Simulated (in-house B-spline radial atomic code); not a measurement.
# Mt⁵¹⁺: binding energies from hole states

Aim: binding energies of the shells of Mt⁵¹⁺, from runs with electrons taken out, set against the orbital energies of the parent.

Program: in-house B-spline radial atomic code version 1. Level of theory: Dirac-Hartree-Fock, average of configuration, Fermi nucleus, basis-set limit. These are calculated values, not measurements, unless marked.

### Step 1. Starting point

```
element       : meitnerium (Z = 109)
charge        : +51
electrons     : 58
configuration : [Kr] 4d10 4f12
Hamiltonian   : Dirac-Coulomb
nucleus       : Fermi, rms radius 6.020 fm
```

The outer shells:

[Kr] 4d10 4f12
```
[Kr] core
4d [↑↓][↑↓][↑↓][↑↓][↑↓]
4f [↑↓][↑↓][↑↓][↑↓][↑↓][↑ ][↑ ]
```

The boxes draw the filling by Hund's rule, which heavy ions in jj coupling don't follow; these runs average over all states of the configuration.

The configuration is taken from the isoelectronic series, and need not be the lowest at this charge.

Input settings:

```ini
Z = 109
electrons = 58.0
configuration = [Kr] 4d10 4f12
hamiltonian = dirac
method = hf
spin_polarised = False
nucleus = fermi
rms_radius = 6.019619753085271
mass_number = 277
atomic_mass = 277.153525
speed_of_light = 137.035999084
```

The reference is known from an earlier run: -42303.087277 hartree in all. Up to eight levels, counted from the top:

```
orbital  occupation  energy (eV)  <r> (bohr)
  3d5/2           6     -7932.56      0.1139
  4s1/2           2     -4795.39      0.2367
  4p1/2           2     -4561.24      0.2321
  4p3/2           4     -3884.24      0.2692
  4d3/2           4     -3522.90      0.2593
  4d5/2           6     -3406.47      0.2693
  4f5/2     5.14286     -2949.60      0.2457
  4f7/2     6.85714     -2914.94      0.2502
```

### Step 2. The 1s hole

The settings differ from step 1 so:

```diff
@@ -1,4 +1,4 @@
 Z = 109
-electrons = 58.0
-configuration = [Kr] 4d10 4f12
+electrons = 57.0
+configuration = 1s1 2s2 2p6 3s2 3p6 3d10 4s2 4p6 4d10 4f12
 hamiltonian = dirac
```

The program writes no log. Results of the run, from its result record (rounded, main fields):

```text
{
  "status": "converged",
  "iterations": 8,
  "energy [hartree]": {"total": -35653.3986127, "kinetic": 48415.1935055, "nuclear": -92993.6623252, "coulomb": 9373.08563547, "exact_exchange": -448.015428554},
  "breit [hartree]": {"gaunt": 41.98654, "retardation": -5.416229, "frequency_dependence": -1.240228},
  "qed [hartree]": {"self_energy": 48.39647, "uehling": -15.94644, "wichmann_kroll": 0.9903266},
  "recoil [hartree]": 0.04003223,
  "total_with_corrections [hartree]": -35584.5881358,
  "orbitals [hartree, bohr; first row names the columns]": [
    ["name", "occ", "eps", "<r>"],
    ["1s1/2", 1.0, -6740.848, 0.010325],
    ["2s1/2", 2.0, -1432.4269, 0.042061],
    ["2p1/2", 2.0, -1402.9566, 0.032767],
    ["2p3/2", 4.0, -1048.429, 0.045592],
    ["3s1/2", 2.0, -445.09868, 0.11062],
    ["3p1/2", 2.0, -428.96445, 0.1022],
    ["3p3/2", 4.0, -342.40573, 0.12466],
    ["3d3/2", 4.0, -315.03802, 0.10634],
    ["3d5/2", 6.0, -299.66738, 0.11259],
    ["4s1/2", 2.0, -181.27576, 0.23407],
    ["4p1/2", 2.0, -173.1284, 0.2288],
    ["4p3/2", 4.0, -147.22079, 0.2658],
    ["4d3/2", 4.0, -133.82073, 0.2556],
    ["4d5/2", 6.0, -129.32803, 0.26562],
    ["4f5/2", 5.1429, -112.28022, 0.24202],
    ["4f7/2", 6.8571, -110.93659, 0.2466]
  ],
  "sum_r [bohr^k]": {"-1": 853.5771, "1": 9.908176, "2": 2.452552},
  "energy_minus_base [hartree]": 6649.68866,
  "energy_minus_base_with_corrections [hartree]": 6599.55577
}
```

Wall time 1.1 s (1 thread, shared host).

energy_minus_base is the energy less that of the reference run.

### Step 3. The 2s hole

The settings differ from step 2 so:

```diff
@@ -2,3 +2,3 @@
 electrons = 57.0
-configuration = 1s1 2s2 2p6 3s2 3p6 3d10 4s2 4p6 4d10 4f12
+configuration = 1s2 2s1 2p6 3s2 3p6 3d10 4s2 4p6 4d10 4f12
 hamiltonian = dirac
```

Results of the run:

```text
{
  "status": "converged",
  "iterations": 8,
  "energy [hartree]": {"total": -40898.2829916, "kinetic": 56428.8792142, "nuclear": -106402.862062, "coulomb": 9585.88557468, "exact_exchange": -510.185718079},
  "breit [hartree]": {"gaunt": 73.10742, "retardation": -7.384229, "frequency_dependence": -2.32735},
  "qed [hartree]": {"self_energy": 69.73763, "uehling": -23.51142, "wichmann_kroll": 1.470374},
  "recoil [hartree]": 0.0406988,
  "total_with_corrections [hartree]": -40787.1498666,
  "orbitals [hartree, bohr; first row names the columns]": [
    ["name", "occ", "eps", "<r>"],
    ["1s1/2", 2.0, -6679.0026, 0.010341],
    ["2s1/2", 1.0, -1424.7111, 0.042392],
    ["2p1/2", 2.0, -1386.6766, 0.033092],
    ["2p3/2", 4.0, -1041.1545, 0.045841],
    ["3s1/2", 2.0, -442.94551, 0.11099],
    ["3p1/2", 2.0, -426.125, 0.1028],
    ["3p3/2", 4.0, -341.17654, 0.12505],
    ["3d3/2", 4.0, -314.74671, 0.10652],
    ["3d5/2", 6.0, -299.51838, 0.11273],
    ["4s1/2", 2.0, -180.67106, 0.23475],
    ["4p1/2", 2.0, -172.33346, 0.22978],
    ["4p3/2", 4.0, -146.86224, 0.26642],
    ["4d3/2", 4.0, -133.72115, 0.25586],
    ["4d5/2", 6.0, -129.27229, 0.26579],
    ["4f5/2", 5.1429, -112.35077, 0.24188],
    ["4f7/2", 6.8571, -111.00409, 0.24645]
  ],
  "sum_r [bohr^k]": {"-1": 976.7918, "1": 9.889675, "2": 2.455484},
  "energy_minus_base [hartree]": 1404.80429,
  "energy_minus_base_with_corrections [hartree]": 1396.99404
}
```

Run time: 1.1 s. Hardware: 1 thread, shared host.

### Step 4. The 2p1/2 hole

In configurations, a minus sign after the shell means j = l − 1/2 and a plus sign j = l + 1/2; the count of electrons follows.

The settings differ from step 3 so:

```diff
@@ -2,3 +2,3 @@
 electrons = 57.0
-configuration = 1s2 2s1 2p6 3s2 3p6 3d10 4s2 4p6 4d10 4f12
+configuration = 1s2 2s2 2p-1 2p+4 3s2 3p6 3d10 4s2 4p6 4d10 4f12
 hamiltonian = dirac
```

Results of the run:

```text
{
  "status": "converged",
  "iterations": 8,
  "energy [hartree]": {"total": -40936.8483537, "kinetic": 56465.281845, "nuclear": -106437.358861, "coulomb": 9546.85318858, "exact_exchange": -511.624526527},
  "breit [hartree]": {"gaunt": 69.901, "retardation": -7.193178, "frequency_dependence": -2.321359},
  "qed [hartree]": {"self_energy": 73.67821, "uehling": -24.84918, "wichmann_kroll": 1.53852},
  "recoil [hartree]": 0.04627014,
  "total_with_corrections [hartree]": -40826.0480763,
  "orbitals [hartree, bohr; first row names the columns]": [
    ["name", "occ", "eps", "<r>"],
    ["1s1/2", 2.0, -6687.7147, 0.010331],
    ["2s1/2", 2.0, -1424.9746, 0.042253],
    ["2p1/2", 1.0, -1392.2202, 0.033191],
    ["2p3/2", 4.0, -1044.2958, 0.045759],
    ["3s1/2", 2.0, -443.71054, 0.11091],
    ["3p1/2", 2.0, -426.05516, 0.10269],
    ["3p3/2", 4.0, -341.60642, 0.12492],
    ["3d3/2", 4.0, -314.71, 0.10652],
    ["3d5/2", 6.0, -299.68664, 0.11264],
    ["4s1/2", 2.0, -180.87297, 0.23454],
    ["4p1/2", 2.0, -172.33298, 0.22974],
    ["4p3/2", 4.0, -146.98424, 0.26622],
    ["4d3/2", 4.0, -133.71551, 0.25586],
    ["4d5/2", 6.0, -129.32432, 0.26567],
    ["4f5/2", 5.1429, -112.33181, 0.24191],
    ["4f7/2", 6.8571, -110.98754, 0.24648]
  ],
  "sum_r [bohr^k]": {"-1": 977.1513, "1": 9.895306, "2": 2.454851},
  "energy_minus_base [hartree]": 1366.23892,
  "energy_minus_base_with_corrections [hartree]": 1358.09583
}
```

It took 1.1 s on 1 thread, shared host.

### Step 5. The 2p3/2 hole

The settings differ from step 4 so:

```diff
@@ -2,3 +2,3 @@
 electrons = 57.0
-configuration = 1s2 2s2 2p-1 2p+4 3s2 3p6 3d10 4s2 4p6 4d10 4f12
+configuration = 1s2 2s2 2p-2 2p+3 3s2 3p6 3d10 4s2 4p6 4d10 4f12
 hamiltonian = dirac
```

Results of the run:

```text
{
  "status": "converged",
  "iterations": 8,
  "energy [hartree]": {"total": -41278.7161833, "kinetic": 57982.3323894, "nuclear": -108347.022034, "coulomb": 9604.94737576, "exact_exchange": -518.973913933},
  "breit [hartree]": {"gaunt": 73.48129, "retardation": -7.16387, "frequency_dependence": -1.76252},
  "qed [hartree]": {"self_energy": 74.21274, "uehling": -25.29468, "wichmann_kroll": 1.572006},
  "recoil [hartree]": 0.04373304,
  "total_with_corrections [hartree]": -41163.6274888,
  "orbitals [hartree, bohr; first row names the columns]": [
    ["name", "occ", "eps", "<r>"],
    ["1s1/2", 2.0, -6675.5773, 0.010338],
    ["2s1/2", 2.0, -1421.6966, 0.042312],
    ["2p1/2", 2.0, -1386.5259, 0.033121],
    ["2p3/2", 3.0, -1041.928, 0.046009],
    ["3s1/2", 2.0, -443.12825, 0.11104],
    ["3p1/2", 2.0, -425.94491, 0.10284],
    ["3p3/2", 4.0, -340.93943, 0.125],
    ["3d3/2", 4.0, -314.74102, 0.10653],
    ["3d5/2", 6.0, -299.33118, 0.1128],
    ["4s1/2", 2.0, -180.71106, 0.23473],
    ["4p1/2", 2.0, -172.28457, 0.22984],
    ["4p3/2", 4.0, -146.7994, 0.26651],
    ["4d3/2", 4.0, -133.72239, 0.25586],
    ["4d5/2", 6.0, -129.22694, 0.26589],
    ["4f5/2", 5.1429, -112.35971, 0.24186],
    ["4f7/2", 6.8571, -111.01035, 0.24644]
  ],
  "sum_r [bohr^k]": {"-1": 994.6801, "1": 9.888014, "2": 2.455917},
  "energy_minus_base [hartree]": 1024.37109,
  "energy_minus_base_with_corrections [hartree]": 1020.51642
}
```

Run time: 1.2 s. Hardware: 1 thread, shared host.

Radial density 4πr²n(r) and radial functions P(r) = rR(r):

```
r (bohr)      4πr²n    2p3/2   4f7/2
0.000940      57.87   0.0345  0.0000
 0.00135      83.17   0.0657  0.0000
 0.00194      114.5   0.1237  0.0000
 0.00280      149.0   0.2317  0.0000
 0.00402      178.1   0.4217  0.0000
 0.00578      191.5   0.7480  0.0001
 0.00831      182.1   1.2739  0.0005
  0.0119      160.8   2.0384  0.0019
  0.0172      158.4   3.0365  0.0070
  0.0247      186.9   3.9929  0.0242
  0.0355      196.7   4.4469  0.0771
  0.0511      168.7   3.9054  0.2228
  0.0734      193.2   2.4613  0.5554
   0.106      208.5   0.9612  1.1574
   0.152      143.2   0.2035  1.8546
   0.218      154.0   0.0173  2.1520
   0.314      94.73  -0.0020  1.6226
   0.451      14.02  -0.0011  0.6794
   0.649     0.3142  -0.0001  0.1198
   0.933  0.0005606   0.0000  0.0060
```

Clear maxima of the radial density (full grid of the record): 0.0058, 0.030, 0.088, 0.22 bohr.

### Step 6. The 3s hole

The settings differ from step 5 so:

```diff
@@ -2,3 +2,3 @@
 electrons = 57.0
-configuration = 1s2 2s2 2p-2 2p+3 3s2 3p6 3d10 4s2 4p6 4d10 4f12
+configuration = 1s2 2s2 2p6 3s1 3p6 3d10 4s2 4p6 4d10 4f12
 hamiltonian = dirac
```

Results of the run:

```text
{
  "status": "converged",
  "iterations": 8,
  "energy [hartree]": {"total": -41868.9161318, "kinetic": 58281.7013861, "nuclear": -109357.814435, "coulomb": 9737.49913091, "exact_exchange": -530.302213672},
  "breit [hartree]": {"gaunt": 76.92916, "retardation": -7.760613, "frequency_dependence": -2.263572},
  "qed [hartree]": {"self_energy": 73.50961, "uehling": -24.82939, "wichmann_kroll": 1.546335},
  "recoil [hartree]": 0.04205939,
  "total_with_corrections [hartree]": -41751.7425392,
  "orbitals [hartree, bohr; first row names the columns]": [
    ["name", "occ", "eps", "<r>"],
    ["1s1/2", 2.0, -6663.4119, 0.010341],
    ["2s1/2", 2.0, -1414.582, 0.042425],
    ["2p1/2", 2.0, -1377.0496, 0.033212],
    ["2p3/2", 4.0, -1034.2186, 0.045995],
    ["3s1/2", 1.0, -441.51851, 0.11165],
    ["3p1/2", 2.0, -422.98759, 0.10329],
    ["3p3/2", 4.0, -338.96971, 0.12566],
    ["3d3/2", 4.0, -312.58041, 0.10719],
    ["3d5/2", 6.0, -297.69734, 0.11335],
    ["4s1/2", 2.0, -180.1365, 0.23519],
    ["4p1/2", 2.0, -171.74002, 0.23054],
    ["4p3/2", 4.0, -146.41151, 0.26718],
    ["4d3/2", 4.0, -133.29732, 0.25673],
    ["4d5/2", 6.0, -128.91455, 0.26658],
    ["4f5/2", 5.1429, -112.32885, 0.24221],
    ["4f7/2", 6.8571, -110.99559, 0.24673]
  ],
  "sum_r [bohr^k]": {"-1": 1003.939, "1": 9.84977, "2": 2.456229},
  "energy_minus_base [hartree]": 434.171145,
  "energy_minus_base_with_corrections [hartree]": 432.40137
}
```

It took 1.1 s on 1 thread, shared host.

### Step 7. The 3p1/2 hole

The settings differ from step 6 so:

```diff
@@ -2,3 +2,3 @@
 electrons = 57.0
-configuration = 1s2 2s2 2p6 3s1 3p6 3d10 4s2 4p6 4d10 4f12
+configuration = 1s2 2s2 2p6 3s2 3p-1 3p+4 3d10 4s2 4p6 4d10 4f12
 hamiltonian = dirac
```

Results of the run:

```text
{
  "status": "converged",
  "iterations": 8,
  "energy [hartree]": {"total": -41886.9226761, "kinetic": 58303.8765868, "nuclear": -109383.500282, "coulomb": 9723.65304504, "exact_exchange": -530.952025736},
  "breit [hartree]": {"gaunt": 76.28431, "retardation": -7.728577, "frequency_dependence": -2.295932},
  "qed [hartree]": {"self_energy": 74.39737, "uehling": -25.14153, "wichmann_kroll": 1.561685},
  "recoil [hartree]": 0.04346394,
  "total_with_corrections [hartree]": -41769.801895,
  "orbitals [hartree, bohr; first row names the columns]": [
    ["name", "occ", "eps", "<r>"],
    ["1s1/2", 2.0, -6665.1808, 0.010339],
    ["2s1/2", 2.0, -1415.6919, 0.042385],
    ["2p1/2", 2.0, -1377.3129, 0.033238],
    ["2p3/2", 4.0, -1034.9628, 0.045984],
    ["3s1/2", 2.0, -440.92194, 0.1114],
    ["3p1/2", 1.0, -424.12418, 0.10354],
    ["3p3/2", 4.0, -339.60879, 0.12555],
    ["3d3/2", 4.0, -312.37051, 0.10715],
    ["3d5/2", 6.0, -298.05905, 0.11328],
    ["4s1/2", 2.0, -180.30569, 0.23521],
    ["4p1/2", 2.0, -171.63538, 0.23038],
    ["4p3/2", 4.0, -146.49079, 0.26708],
    ["4d3/2", 4.0, -133.31719, 0.25667],
    ["4d5/2", 6.0, -128.96261, 0.26648],
    ["4f5/2", 5.1429, -112.3002, 0.24226],
    ["4f7/2", 6.8571, -111.02678, 0.2466]
  ],
  "sum_r [bohr^k]": {"-1": 1004.186, "1": 9.854623, "2": 2.456482},
  "energy_minus_base [hartree]": 416.164601,
  "energy_minus_base_with_corrections [hartree]": 414.342014
}
```

Wall time 1.1 s (1 thread, shared host).

### Step 8. The 3p3/2 hole

The settings differ from step 7 so:

```diff
@@ -2,3 +2,3 @@
 electrons = 57.0
-configuration = 1s2 2s2 2p6 3s2 3p-1 3p+4 3d10 4s2 4p6 4d10 4f12
+configuration = 1s2 2s2 2p6 3s2 3p-2 3p+3 3d10 4s2 4p6 4d10 4f12
 hamiltonian = dirac
```

Results of the run:

```text
{
  "status": "converged",
  "iterations": 8,
  "energy [hartree]": {"total": -41970.1735101, "kinetic": 58675.2295753, "nuclear": -109867.022775, "coulomb": 9755.44197916, "exact_exchange": -533.822289834},
  "breit [hartree]": {"gaunt": 77.06663, "retardation": -7.730244, "frequency_dependence": -2.132778},
  "qed [hartree]": {"self_energy": 74.52702, "uehling": -25.26474, "wichmann_kroll": 1.570741},
  "recoil [hartree]": 0.0427156,
  "total_with_corrections [hartree]": -41852.0941705,
  "orbitals [hartree, bohr; first row names the columns]": [
    ["name", "occ", "eps", "<r>"],
    ["1s1/2", 2.0, -6662.0929, 0.010341],
    ["2s1/2", 2.0, -1414.1777, 0.042403],
    ["2p1/2", 2.0, -1376.3076, 0.033216],
    ["2p3/2", 4.0, -1033.3829, 0.046038],
    ["3s1/2", 2.0, -440.33544, 0.11145],
    ["3p1/2", 2.0, -423.03627, 0.10334],
    ["3p3/2", 3.0, -339.21331, 0.12601],
    ["3d3/2", 4.0, -312.28205, 0.10727],
    ["3d5/2", 6.0, -297.20494, 0.11342],
    ["4s1/2", 2.0, -180.17584, 0.23539],
    ["4p1/2", 2.0, -171.67366, 0.23064],
    ["4p3/2", 4.0, -146.32421, 0.26702],
    ["4d3/2", 4.0, -133.23472, 0.25687],
    ["4d5/2", 6.0, -128.84336, 0.26676],
    ["4f5/2", 5.1429, -112.29436, 0.24236],
    ["4f7/2", 6.8571, -110.92316, 0.24699]
  ],
  "sum_r [bohr^k]": {"-1": 1008.624, "1": 9.841525, "2": 2.455235},
  "energy_minus_base [hartree]": 332.913767,
  "energy_minus_base_with_corrections [hartree]": 332.049738
}
```

It took 1.1 s on 1 thread, shared host.

### Step 9. The 3d3/2 hole

The settings differ from step 8 so:

```diff
@@ -2,3 +2,3 @@
 electrons = 57.0
-configuration = 1s2 2s2 2p6 3s2 3p-2 3p+3 3d10 4s2 4p6 4d10 4f12
+configuration = 1s2 2s2 2p6 3s2 3p6 3d-3 3d+6 4s2 4p6 4d10 4f12
 hamiltonian = dirac
```

Results of the run:

```text
{
  "status": "converged",
  "iterations": 8,
  "energy [hartree]": {"total": -41997.6067648, "kinetic": 58708.4161935, "nuclear": -109909.005031, "coulomb": 9737.52412467, "exact_exchange": -534.542051751},
  "breit [hartree]": {"gaunt": 77.26489, "retardation": -7.799649, "frequency_dependence": -2.246034},
  "qed [hartree]": {"self_energy": 74.7165, "uehling": -25.26673, "wichmann_kroll": 1.57111},
  "recoil [hartree]": 0.04304878,
  "total_with_corrections [hartree]": -41879.3236334,
  "orbitals [hartree, bohr; first row names the columns]": [
    ["name", "occ", "eps", "<r>"],
    ["1s1/2", 2.0, -6662.0104, 0.010342],
    ["2s1/2", 2.0, -1415.029, 0.042404],
    ["2p1/2", 2.0, -1376.6979, 0.033216],
    ["2p3/2", 4.0, -1034.4721, 0.046006],
    ["3s1/2", 2.0, -441.24097, 0.11139],
    ["3p1/2", 2.0, -423.0942, 0.1033],
    ["3p3/2", 4.0, -339.58067, 0.12556],
    ["3d3/2", 3.0, -312.8619, 0.10762],
    ["3d5/2", 6.0, -298.0752, 0.11328],
    ["4s1/2", 2.0, -180.29806, 0.23524],
    ["4p1/2", 2.0, -171.73298, 0.23054],
    ["4p3/2", 4.0, -146.47238, 0.26712],
    ["4d3/2", 4.0, -133.24349, 0.2564],
    ["4d5/2", 6.0, -128.96446, 0.26649],
    ["4f5/2", 5.1429, -112.23072, 0.24247],
    ["4f7/2", 6.8571, -111.02774, 0.2466]
  ],
  "sum_r [bohr^k]": {"-1": 1009.009, "1": 9.852688, "2": 2.456603},
  "energy_minus_base [hartree]": 305.480512,
  "energy_minus_base_with_corrections [hartree]": 304.820276
}
```

It took 1.1 s on 1 thread, shared host.

### Step 10. What the holes cost

| hole | ΔSCF (eV) | with Breit, QED, recoil (eV) | −ε of the parent (eV) | −ε less ΔSCF (eV) |
| --- | --- | --- | --- | --- |
| 1s | 180947.2 | 179583.1 | 181044.8 | 97.60 |
| 2s | 38226.7 | 38014.1 | 38274.6 | 47.90 |
| 2p1/2 | 37177.3 | 36955.7 | 37232.5 | 55.28 |
| 2p3/2 | 27874.6 | 27769.7 | 27919.2 | 44.65 |
| 3s | 11814.4 | 11766.2 | 11834.2 | 19.77 |
| 3p1/2 | 11324.4 | 11274.8 | 11346.1 | 21.71 |
| 3p3/2 | 9059.05 | 9035.53 | 9075.82 | 16.77 |
| 3d3/2 | 8312.55 | 8294.58 | 8333.04 | 20.49 |

What this shows: Koopmans' values overshoot, as they freeze the orbitals; relaxation lowers the cost by 97.6 eV for 1s and 20.49 eV for 3d3/2. The difference of the 1s and 2p3/2 holes gives a Kα1 line at 151813.4 eV for this charge state (with Breit, QED and recoil). The spin-orbit splitting of the 2p hole is 9186.00 eV with those corrections. Values are for the free ion, measured from the vacuum level.
